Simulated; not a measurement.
**C2H5FSi (SMILES F/C=C/[SiH3]), step by step**

Wanted: a structure relaxation (singlet C2H5FSi, wB97X-V/def2-SVP), then a structure relaxation (doublet C2H5FSi+, U-wB97X-V/def2-SVP), then a structure relaxation (doublet C2H5FSi−, U-wB97X-V/def2-SVP), then a structure relaxation (doublet C2H5Si, U-wB97X-V/def2-SVP), then a structure relaxation (doublet C2H4FSi, U-wB97X-V/def2-SVP), then a structure relaxation (doublet C2H4FSi, U-wB97X-V/def2-SVP) of C2H5FSi and its partners. 

The calculation is run with an electronic-structure code.

## Step 1: The structure to begin with

The species is C2H5FSi (9 atoms), meant as a singlet with charge 0. As SMILES, `F/C=C/[SiH3]`. The coordinates come from a PBE0-D4/def2-TZVP relaxation. The run starts from this shape.

Bond lengths: F1–C2 1.336 Å, C2–C3 1.322 Å, C3–Si4 1.852 Å, C2–H5 1.086 Å, C3–H6 1.087 Å, Si4–H7 1.487 Å, Si4–H8 1.487 Å, Si4–H9 1.487 Å. Some angles: F1–C2–C3 122.8°, C2–C3–Si4 121.1°, F1–C2–H5 111.4°, C3–C2–H5 125.9°, C2–C3–H6 117.6°, Si4–C3–H6 121.3°, C3–Si4–H7 110.8°, C3–Si4–H8 110.8°, C3–Si4–H9 108.6°, H7–Si4–H8 107.9°.

## Step 2: A structure relaxation at wB97X-V/def2-SVP (paw set gaussian, start density atoms) (run 1)

Contents of run.yaml:

```yaml
basis:
  gaussian: {orbitals: def2-SVP}
crystal:
  periodic: [false, false, false]
  atoms:
    - symbol: F
      position_ang: [-1.259900, 2.360900, 0.506400]
    - symbol: C
      position_ang: [-0.578300, 1.355000, -0.048000]
    - symbol: C
      position_ang: [-0.336700, 0.219900, 0.584900]
    - symbol: Si
      position_ang: [0.614100, -1.145000, -0.228900]
    - symbol: H
      position_ang: [-0.264200, 1.599600, -1.058100]
    - symbol: H
      position_ang: [-0.716100, 0.118100, 1.598600]
    - symbol: H
      position_ang: [1.843700, -1.465600, 0.542800]
    - symbol: H
      position_ang: [-0.206700, -2.381600, -0.316300]
    - symbol: H
      position_ang: [0.992500, -0.707600, -1.598500]
hamiltonian: {xc: {name: wB97X-V}}
relax: {}
```

Started as:

```console
dft run run.yaml --threads 1 --pin off --max-ram 3480MiB --events-out events.jsonl --progress --plain --runs-dir runs
```

The program printed:

```text
Warning: RAYON_NUM_THREADS=1 ignored (pool sized by the plan → 1); use --threads N
The last accepted step is kept in runs//last_step.txt (removed where the run ends without a failure and the disk answers)
[... 67 lines left out ...]
Total energy: -12740.06453758 eV, -468.1887362301 hartree
[... 9 lines left out ...]
Dipole moment:     0.070500    -0.069275    -0.094621 e Å
```

Wall time 70 s (1 thread of Arm Neoverse V1, shared host); peak memory 0.23 GiB.

Steps, from the record of the run:

```
step  energy from the first frame kept (eV)  largest force (eV/Å)
   1                                 0.0000                0.6273
   2                                -0.0122                0.1997
   3                                -0.0134                0.0389
   4                                -0.0134                0.0172
   5                                -0.0134                0.0184
   6                                -0.0134                0.0083
```

After the run. Bond lengths: F1–C2 1.334 Å, C2–C3 1.332 Å, C3–Si4 1.868 Å, C2–H5 1.098 Å, C3–H6 1.098 Å, Si4–H7 1.492 Å, Si4–H8 1.492 Å, Si4–H9 1.493 Å. Some angles: F1–C2–C3 122.8°, C2–C3–Si4 122.1°, F1–C2–H5 111.6°, C3–C2–H5 125.6°, C2–C3–H6 116.5°, Si4–C3–H6 121.4°, C3–Si4–H7 110.9°, C3–Si4–H8 110.9°, C3–Si4–H9 108.4°, H7–Si4–H8 108.1°.

## Step 3: The doublet cation: a geometry optimisation at U-wB97X-V/def2-SVP (paw set gaussian, start density atoms) (run 2)

Contents of input.yaml:

```yaml
crystal:
  periodic: [false, false, false]
  atoms:
    - {symbol: F, position_ang: [-1.259900, 2.360900, 0.506400]}
    - {symbol: C, position_ang: [-0.578300, 1.355000, -0.048000]}
    - {symbol: C, position_ang: [-0.336700, 0.219900, 0.584900]}
    - {symbol: Si, position_ang: [0.614100, -1.145000, -0.228900]}
    - {symbol: H, position_ang: [-0.264200, 1.599600, -1.058100]}
    - {symbol: H, position_ang: [-0.716100, 0.118100, 1.598600]}
    - {symbol: H, position_ang: [1.843700, -1.465600, 0.542800]}
    - {symbol: H, position_ang: [-0.206700, -2.381600, -0.316300]}
    - {symbol: H, position_ang: [0.992500, -0.707600, -1.598500]}
basis:
  gaussian:
    orbitals: def2-SVP
total_charge: 1
magnetization:
  spin_polarized: true
  initial_magnetization: 1
hamiltonian:
  xc: {name: wB97X-V}
relax: {}
```

Started as:

```console
dft run input.yaml --threads 1 --pin off --max-ram 3480MiB --events-out events.jsonl --progress --plain --runs-dir runs
```

The program printed, shortened:

```text
Warning: RAYON_NUM_THREADS=1 ignored (pool sized by the plan → 1); use --threads N
[... 1 set-up line as earlier in the session ...]
[... 75 lines left out ...]
Total energy: -12730.32947088 eV, -467.8309791277 hartree
[... 9 lines left out ...]
Dipole moment:     0.004361     0.066659    -0.081733 e Å
```

Run time: 2 min. Hardware: 1 thread of Arm Neoverse V1, shared host; peak memory 0.34 GiB.

Step by step:

```csv
step,energy from the first frame kept (eV),largest force (eV/Å)
1,0.0000,6.5874
2,-0.3782,2.4534
3,-0.4451,0.1998
4,-0.4492,0.0812
5,-0.4499,0.0538
6,-0.4502,0.0218
7,-0.4502,0.0121
```

After the run. Bond lengths: F1–C2 1.273 Å, C2–C3 1.412 Å, C3–Si4 1.925 Å, C2–H5 1.102 Å, C3–H6 1.103 Å, Si4–H7 1.485 Å, Si4–H8 1.485 Å, Si4–H9 1.481 Å. Some angles: F1–C2–C3 119.9°, C2–C3–Si4 126.0°, F1–C2–H5 114.5°, C3–C2–H5 125.6°, C2–C3–H6 114.1°, Si4–C3–H6 119.9°, C3–Si4–H7 103.0°, C3–Si4–H8 102.9°, C3–Si4–H9 106.7°, H7–Si4–H8 113.2°.

## Step 4: The doublet anion: a structure relaxation at U-wB97X-V/def2-SVP (paw set gaussian, start density atoms) (run 3)

Changes to input.yaml since step 3:

```diff
@@ -13,10 +13,6 @@
 basis:
-  gaussian:
-    orbitals: def2-SVP
-total_charge: 1
-magnetization:
-  spin_polarized: true
-  initial_magnetization: 1
-hamiltonian:
-  xc: {name: wB97X-V}
+  gaussian: {orbitals: def2-SVP}
+total_charge: -1
+magnetization: {spin_polarized: true, initial_magnetization: 1}
+hamiltonian: {xc: {name: wB97X-V}}
 relax: {}
```

Started as:

```console
dft run input.yaml --threads 1 --pin off --max-ram 3480MiB --events-out events.jsonl --progress --plain --runs-dir runs
```

The program printed, shortened:

```text
Warning: RAYON_NUM_THREADS=1 ignored (pool sized by the plan → 1); use --threads N
[... 1 set-up line as earlier in the session ...]
[... 183 lines left out ...]
Total energy: -12738.85397886 eV, -468.1442490178 hartree
[... 9 lines left out ...]
Dipole moment:    -0.038936    -0.006139    -0.070901 e Å
```

Run time: 6 min. Hardware: 1 thread of Arm Neoverse V1, shared host; peak memory 0.35 GiB.

Steps, from the record of the run:

```csv
step,energy from the first frame kept (eV),largest force (eV/Å)
1,0.0000,6.2394
2,-0.6403,2.0198
3,-0.6942,0.3607
4,-0.7004,0.0908
5,-0.7092,0.3164
6,-0.8450,0.5673
7,-0.8323,1.4403
8,-0.8819,0.3133
9,-0.8998,0.0985
10,-0.9118,0.1069
11,-0.9158,0.3102
12,-0.9213,0.1399
13,-0.9311,0.1463
14,-0.9304,0.3749
15,-0.9311,0.3693
16,-0.9367,0.0390
17,-0.9397,0.0504
18,-0.9401,0.1022
19,-0.9412,0.0297
20,-0.9413,0.0621
21,-0.9415,0.0251
22,-0.9415,0.0081
```

After the run. Bond lengths: F1–C2 1.413 Å, C2–C3 1.427 Å, C3–Si4 1.794 Å, C2–H5 1.108 Å, C3–H6 1.103 Å, Si4–H7 1.538 Å, Si4–H8 1.518 Å, Si4–H9 1.522 Å. Some angles: F1–C2–C3 116.8°, C2–C3–Si4 124.7°, F1–C2–H5 108.7°, C3–C2–H5 119.0°, C2–C3–H6 116.3°, Si4–C3–H6 117.6°, C3–Si4–H7 121.6°, C3–Si4–H8 112.2°, C3–Si4–H9 114.3°, H7–Si4–H8 100.5°.

## Step 5: C2H5Si: a structure relaxation at U-wB97X-V/def2-SVP (paw set gaussian, start density atoms) (run 4)

Contents of molecule.yaml:

```yaml
basis:
  gaussian: {orbitals: def2-SVP}
crystal:
  periodic: [false, false, false]
  atoms:
    - {symbol: C, position_ang: [-0.578300, 1.355000, -0.048000]}
    - {symbol: C, position_ang: [-0.336700, 0.219900, 0.584900]}
    - {symbol: Si, position_ang: [0.614100, -1.145000, -0.228900]}
    - {symbol: H, position_ang: [-0.264200, 1.599600, -1.058100]}
    - {symbol: H, position_ang: [-0.716100, 0.118100, 1.598600]}
    - {symbol: H, position_ang: [1.843700, -1.465600, 0.542800]}
    - {symbol: H, position_ang: [-0.206700, -2.381600, -0.316300]}
    - {symbol: H, position_ang: [0.992500, -0.707600, -1.598500]}
magnetization: {spin_polarized: true, initial_magnetization: 1}
hamiltonian: {xc: {name: wB97X-V}}
relax: {}
```

Started as:

```console
dft run molecule.yaml --threads 1 --pin off --max-ram 3480MiB --events-out events.jsonl --progress --plain --runs-dir runs
```

The program printed, shortened:

```text
Warning: RAYON_NUM_THREADS=1 ignored (pool sized by the plan → 1); use --threads N
[... 1 set-up line as earlier in the session ...]
[... 60 lines left out ...]
Total energy: -10024.00262690 eV, -368.3753020255 hartree
[... 8 lines left out ...]
Dipole moment:     0.032972    -0.025661    -0.051313 e Å
```

Wall time 67 s (1 thread of Arm Neoverse V1, shared host); peak memory 0.27 GiB.

The path in brief:

```csv
step,energy from the first frame kept (eV),largest force (eV/Å)
1,0.0000,1.0463
2,-0.0556,0.6625
3,-0.0775,0.2276
4,-0.0786,0.0518
5,-0.0788,0.0079
```

After the run. Bond lengths: C1–C2 1.315 Å, C2–Si3 1.887 Å, C1–H4 1.095 Å, C2–H5 1.103 Å, Si3–H6 1.493 Å, Si3–H7 1.493 Å, Si3–H8 1.491 Å. Angles: C1–C2–Si3 121.8°, C1–C2–H5 119.4°, Si3–C2–H5 118.8°, C2–C1–H4 136.9°, C2–Si3–H6 110.5°, C2–Si3–H7 110.5°, C2–Si3–H8 108.7°, H6–Si3–H7 108.2°, H6–Si3–H8 109.5°, H7–Si3–H8 109.5°.

## Step 6: C2H4FSi: a geometry optimisation at U-wB97X-V/def2-SVP (paw set gaussian, start density atoms) (run 5)

Contents of molecule.yaml:

```yaml
crystal:
  periodic: [false, false, false]
  atoms:
    - symbol: F
      position_ang: [-1.259900, 2.360900, 0.506400]
    - symbol: C
      position_ang: [-0.578300, 1.355000, -0.048000]
    - symbol: C
      position_ang: [-0.336700, 0.219900, 0.584900]
    - symbol: Si
      position_ang: [0.614100, -1.145000, -0.228900]
    - symbol: H
      position_ang: [-0.264200, 1.599600, -1.058100]
    - symbol: H
      position_ang: [1.843700, -1.465600, 0.542800]
    - symbol: H
      position_ang: [-0.206700, -2.381600, -0.316300]
    - symbol: H
      position_ang: [0.992500, -0.707600, -1.598500]
basis:
  gaussian:
    orbitals: def2-SVP
relax: {}
magnetization:
  spin_polarized: true
  initial_magnetization: 1
hamiltonian:
  xc: {name: wB97X-V}
```

Started as:

```console
dft run molecule.yaml --threads 1 --pin off --max-ram 3480MiB --events-out events.jsonl --progress --plain --runs-dir runs
```

The program printed, shortened:

```text
Warning: RAYON_NUM_THREADS=1 ignored (pool sized by the plan → 1); use --threads N
[... 1 set-up line as earlier in the session ...]
[... 118 lines left out ...]
Total energy: -12721.53703910 eV, -467.5078632194 hartree
[... 8 lines left out ...]
Dipole moment:     0.128870    -0.047368    -0.257109 e Å
```

Wall time 3.2 min (1 thread of Arm Neoverse V1, shared host); peak memory 0.32 GiB.

The path in brief:

```
step  energy from the first frame kept (eV)  largest force (eV/Å)
   1                                 0.0000                1.5359
   2                                -0.1175                0.8175
   3                                -0.1668                0.5706
   4                                -0.1598                1.3201
   5                                -0.1990                0.1230
   6                                -0.2191                0.1698
   7                                -0.2375                0.1582
   8                                -0.2424                0.1724
   9                                -0.2447                0.0607
  10                                -0.2448                0.0086
  11                                -0.2449                0.0171
  12                                -0.2448                0.0206
  13                                -0.2449                0.0079
```

After the run. Bond lengths: F1–C2 1.341 Å, C2–C3 1.312 Å, C3–Si4 1.831 Å, C2–H5 1.102 Å, Si4–H6 1.490 Å, Si4–H7 1.490 Å, Si4–H8 1.495 Å. Angles: F1–C2–C3 124.1°, C2–C3–Si4 164.5°, F1–C2–H5 111.4°, C3–C2–H5 124.5°, C3–Si4–H6 109.6°, C3–Si4–H7 109.6°, C3–Si4–H8 109.9°, H6–Si4–H7 109.7°, H6–Si4–H8 109.0°, H7–Si4–H8 109.0°.

## Step 7: C2H4FSi: a structure relaxation at U-wB97X-V/def2-SVP (paw set gaussian, start density atoms) (run 6)

Contents of run.yaml:

```yaml
crystal:
  periodic: [false, false, false]
  atoms:
    - {symbol: F, position_ang: [-1.259900, 2.360900, 0.506400]}
    - {symbol: C, position_ang: [-0.578300, 1.355000, -0.048000]}
    - {symbol: C, position_ang: [-0.336700, 0.219900, 0.584900]}
    - {symbol: Si, position_ang: [0.614100, -1.145000, -0.228900]}
    - {symbol: H, position_ang: [-0.264200, 1.599600, -1.058100]}
    - {symbol: H, position_ang: [-0.716100, 0.118100, 1.598600]}
    - {symbol: H, position_ang: [1.843700, -1.465600, 0.542800]}
    - {symbol: H, position_ang: [0.992500, -0.707600, -1.598500]}
basis:
  gaussian:
    orbitals: def2-SVP
magnetization:
  spin_polarized: true
  initial_magnetization: 1
hamiltonian:
  xc: {name: wB97X-V}
relax: {}
```

Started as:

```console
dft run run.yaml --threads 1 --pin off --max-ram 3480MiB --events-out events.jsonl --progress --plain --runs-dir runs
```

The program printed, shortened:

```text
Warning: RAYON_NUM_THREADS=1 ignored (pool sized by the plan → 1); use --threads N
[... 1 set-up line as earlier in the session ...]
[... 82 lines left out ...]
Total energy: -12722.35364994 eV, -467.5378731144 hartree
[... 8 lines left out ...]
Dipole moment:     0.054852    -0.047559    -0.099540 e Å
```

Run time: 2.1 min. Hardware: 1 thread of Arm Neoverse V1, shared host; peak memory 0.32 GiB.

Step by step:

```csv
step,energy from the first frame kept (eV),largest force (eV/Å)
1,0.0000,0.8299
2,-0.0244,0.2783
3,-0.0304,0.2650
4,-0.0311,0.3406
5,-0.0429,0.1224
6,-0.0437,0.0893
7,-0.0441,0.0254
8,-0.0441,0.0061
```

After the run. Bond lengths: F1–C2 1.334 Å, C2–C3 1.338 Å, C3–Si4 1.851 Å, C2–H5 1.098 Å, C3–H6 1.098 Å, Si4–H7 1.492 Å, Si4–H8 1.495 Å. Angles: F1–C2–C3 122.6°, C2–C3–Si4 123.2°, F1–C2–H5 111.7°, C3–C2–H5 125.7°, C2–C3–H6 116.3°, Si4–C3–H6 120.4°, C3–Si4–H7 111.9°, C3–Si4–H8 110.7°, H7–Si4–H8 111.7°.

## Step 8: Summary of results

| quantity | value |
| --- | --- |
| run 1, wB97X-V/def2-SVP: total energy at the end | -468.18874 Eh |
| run 1, wB97X-V/def2-SVP: dipole moment | 0.66 D |
| doublet cation: total energy at the end | -467.83098 Eh |
| doublet cation: ⟨S²⟩ | 0.752 |
| doublet anion: total energy at the end | -468.14425 Eh |
| doublet anion: ⟨S²⟩ | 0.755 |
| C2H5Si: total energy at the end | -368.37530 Eh |
| C2H5Si: dipole moment | 0.32 D |
| C2H5Si: ⟨S²⟩ | 0.761 |
| C2H4FSi, run 5: total energy at the end | -467.50786 Eh |
| C2H4FSi, run 5: dipole moment | 1.40 D |
| C2H4FSi, run 5: ⟨S²⟩ | 0.759 |
| C2H4FSi, run 6: total energy at the end | -467.53787 Eh |
| C2H4FSi, run 6: dipole moment | 0.59 D |
| C2H4FSi, run 6: ⟨S²⟩ | 0.762 |
| adiabatic electron affinity (to the doublet anion, no zero-point term) | -1.211 eV |
| adiabatic ionisation energy (to the doublet cation, no zero-point term) | 9.735 eV |

**Reading.** The adiabatic electron affinity (to the doublet anion, no zero-point term) is −1.21 eV (−117 kJ/mol). A negative value puts this state of the anion above the relaxed parent: the electron is not bound at this level, and such a value depends on the basis. The adiabatic ionisation energy (to the doublet cation, no zero-point term) is 9.74 eV (224 kcal/mol). The optimisation (run 1, wB97X-V/def2-SVP) took 5 steps and changed the energy by -0.013 eV. The optimisation (doublet cation) took 6 steps and changed the energy by -0.450 eV. The optimisation (doublet anion) took 21 steps and changed the energy by -0.942 eV.
